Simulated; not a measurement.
This script for the program through its Python package starts 4 runs on CH4FIOSi, SMILES CO[SiH](F)I. What input does the engine get in each?

The script, `methods.py`:
```python
# -*- coding: utf-8 -*-
'''One geometry of CH4FIOSi, method by method.'''

from pathlib import Path

import dft
import numpy as np

GEOMETRY = '''
C    -0.18220   -1.28350   -0.55570
O     0.69050   -0.51350    0.22280
Si    0.24150    1.01990    0.70820
F    -1.24580    1.08980    0.86820
I     0.99080    2.62540   -0.98430
H     0.22270   -2.18680   -0.81980
H    -1.12930   -1.43550   -0.01100
H    -0.41540   -0.70180   -1.51290
H     0.91580    1.33970    2.06740
'''

geometry = dft.Crystal.molecule()
for line in GEOMETRY.strip().splitlines():
    symbol, *xyz = line.split()
    geometry = geometry.atom(symbol, [float(v) for v in xyz])

calc = geometry.calculation().basis(gaussian='def2-SVP')

print('functional    E (Ha)        dipole (D)   HOMO (eV)  LUMO (eV)')
for name in ['revpbe', 'cam_b3lyp', 'b3lyp', 'pbe']:
    summary = calc.functional(name).forces().orbitals().run(runs_dir='runs').report
    lines = Path(summary['orbitals_path']).read_text().splitlines()
    field_of = lambda key: [line.split('=')[1].strip() for line in lines if line.startswith(key)]
    orbitals = [(27.211386 * float(e), s, float(n)) for e, s, n in zip(field_of('Ene='), field_of('Spin='), field_of('Occup='))]
    homo = max(e for e, _, n in orbitals if n > 0.5)
    lumo = min(e for e, _, n in orbitals if n < 0.5)
    dipole = 4.803205 * np.linalg.norm(summary['charge_distribution']['dipole_moment_e_ang'])
    print(f'{name:10s} {summary["free_energy_ev"] / 27.211386246:14.6f} {dipole:9.3f} {homo:11.3f} {lumo:10.3f}')
```

Run 1:
```yaml
crystal:
  periodic: [false, false, false]
  atoms:
    - { symbol: C, position_ang: [-0.1822, -1.2835, -0.5557] }
    - { symbol: O, position_ang: [0.6905, -0.5135, 0.2228] }
    - { symbol: Si, position_ang: [0.2415, 1.0199, 0.7082] }
    - { symbol: F, position_ang: [-1.2458, 1.0898, 0.8682] }
    - { symbol: I, position_ang: [0.9908, 2.6254, -0.9843] }
    - { symbol: H, position_ang: [0.2227, -2.1868, -0.8198] }
    - { symbol: H, position_ang: [-1.1293, -1.4355, -0.011] }
    - { symbol: H, position_ang: [-0.4154, -0.7018, -1.5129] }
    - { symbol: H, position_ang: [0.9158, 1.3397, 2.0674] }
basis:
  gaussian:
    orbitals: def2-SVP
hamiltonian:
  xc: revpbe
output:
  orbitals: {}
  forces: true
```

Run 2, against run 1:
```diff
-  xc: revpbe
+  xc: cam_b3lyp
```

Run 3, against run 1:
```diff
-  xc: revpbe
+  xc: b3lyp
```

Run 4, against run 1:
```diff
-  xc: revpbe
+  xc: pbe
```

Running `python methods.py` prints:
```text
functional    E (Ha)        dipole (D)   HOMO (eV)  LUMO (eV)
revpbe        -802.521457     1.363      -6.440     -0.884
cam_b3lyp     -802.560247     1.380      -8.975      1.042
b3lyp         -802.734779     1.331      -7.452     -0.299
pbe           -802.224655     1.349      -6.480     -0.969
```

Reading the output:
- Total energies depend on the basis set; only differences at equal settings carry meaning.
- The geometry is a force-field or estimated start, not a minimum of this method, and the basis set is short of its limit. A lower total doesn't mark the better method: functionals have no common bound, and MP2 and coupled cluster aren't variational.
- def2 sets replace the cores of elements past krypton by effective core potentials.
- b3lyp holds the VWN-RPA fit, as in Gaussian; the form of ORCA and Turbomole is b3lyp5.
- Levels such as HOMO and LUMO are orbital energies: with these approximate functionals they aren't the ionisation energy and electron affinity, and their gap isn't the fundamental gap.
- It ran for 17 s on 1 thread of Arm Neoverse V2, with other jobs on the host, peak memory 0.34 GiB.

(A comment or docstring line of the script was reworded after the run, the code is as it ran; lines on the test bed's own set-up are left out of the output.)
